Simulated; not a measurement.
**Hf2AlN3: what a guessed cell relaxes into**

The task: take a trial cell of Hf2AlN3 to zero force and stress.

Program: an electronic-structure code. Level of theory: DFT PBE, scalar-relativistic, plane waves, PAW. These are calculated values, not measurements.

## (1) The system as given

The structure is tetragonal, space group I4/mmm (No. 139). The conventional cell has a = 3.432 Å, b = 3.432 Å, c = 14.561 Å, α = 90.00°, β = 90.00°, γ = 90.00°. Hf (site symmetry 4mm) is surrounded by 6 N at 2.43 Å. Al (site symmetry 4/mmm) has 6 N at 2.43 Å as nearest neighbours. N (site symmetry 4mm) is surrounded by 5 Hf at 2.43 Å and 1 Al at 2.43 Å. Around N (site symmetry 4/mmm) lie 4 Al at 2.43 Å and 2 Hf at 2.43 Å.

As a file:

```
CELL_PARAMETERS angstrom
-1.71599 1.71599 7.28034
1.71599 -1.71599 7.28034
1.71599 1.71599 -7.28034
ATOMIC_POSITIONS crystal
Hf 0.33333 0.33333 0.00000
Hf 0.66667 0.66667 0.00000
Al 0.00000 0.00000 0.00000
N 0.83333 0.83333 0.00000
N 0.16667 0.16667 0.00000
N 0.50000 0.50000 0.00000
```

The start is an ordering of an alloy on its end members' structure types: elements ordered on the sites of the HfN type, Hf/Al on Hf (I4/mmm, No. 139).

## (2) The guess as it stands, on a coarse mesh

input.yaml reads:

```yaml
crystal:
  lattice:
    - [-1.7159923, 1.7159923, 7.28033873]
    - [1.7159923, -1.7159923, 7.28033873]
    - [1.7159923, 1.7159923, -7.28033873]
  atoms:
    - { symbol: Hf, position: [0.33333333, 0.33333333, 0.0] }
    - { symbol: Hf, position: [0.66666667, 0.66666667, 0.0] }
    - { symbol: Al, position: [0.0, 0.0, 0.0] }
    - { symbol: "N", position: [0.83333333, 0.83333333, 0.0] }
    - { symbol: "N", position: [0.16666667, 0.16666667, 0.0] }
    - { symbol: "N", position: [0.5, 0.5, 0.0] }
basis:
  ecutwfc: 420
kpoints:
  mp_grid: { grid: [8, 8, 8] }
hamiltonian:
  xc: pbe
scf:
  occupations: { method: gaussian, width: 0.1 }
  lower_state_search: "off"
output:
  forces: true
  stress: true
  eigenvalues: true
```

Command:

```sh
> dft run input.yaml --threads 1 --pin off --max-ram 2560MiB --backend cpu --events-out ev --progress --plain --runs-dir out
```

Standard output, shortened:

```text
[...]
SCF converged after 8 iterations
Free energy (F): -33137.311733 eV
[...]
E sigma→0 (E₀):  -33137.305130 eV
Entropy (-TS):   -0.013205 eV (-2.201 meV/atom)
Fermi energy:    14.998964 eV
[...]
--- Forces (eV/Å), atoms counted from 1 ---
  atom   1  Hf    -0.00000000     0.00000000    -0.01845807
  atom   2  Hf    -0.00000000     0.00000000     0.01845807
  atom   3  Al     0.00000000     0.00000000    -0.00000000
  atom   4  N     -0.00000000     0.00000000     0.27057282
  atom   5  N      0.00000000     0.00000000    -0.27057282
  atom   6  N     -0.00000000     0.00000000     0.00000000
[...]
--- Stress (GPa, compression-positive) ---
      -35.829353       0.000000       0.000000
        0.000000     -35.829353       0.000000
        0.000000      -0.000000     -29.995735
  P = ⅓ Tr σ = -33.8848 GPa (-338.848 kbar)
--- Band table (eV; the first three rows and the last of 59) ---
[...]
```

Run time: 11 s. Hardware: 1 thread of Intel Xeon Platinum 8259CL at 2.50GHz (Skylake/Cascade Lake), shared host; peak memory 0.51 GiB.

From the probe: pressure -33.9 GPa, largest force 0.27 eV/Å, gap on this mesh none (metal). A guess like this is first relaxed loosely on the coarse mesh.

(Part 1 of 3 ends here.)
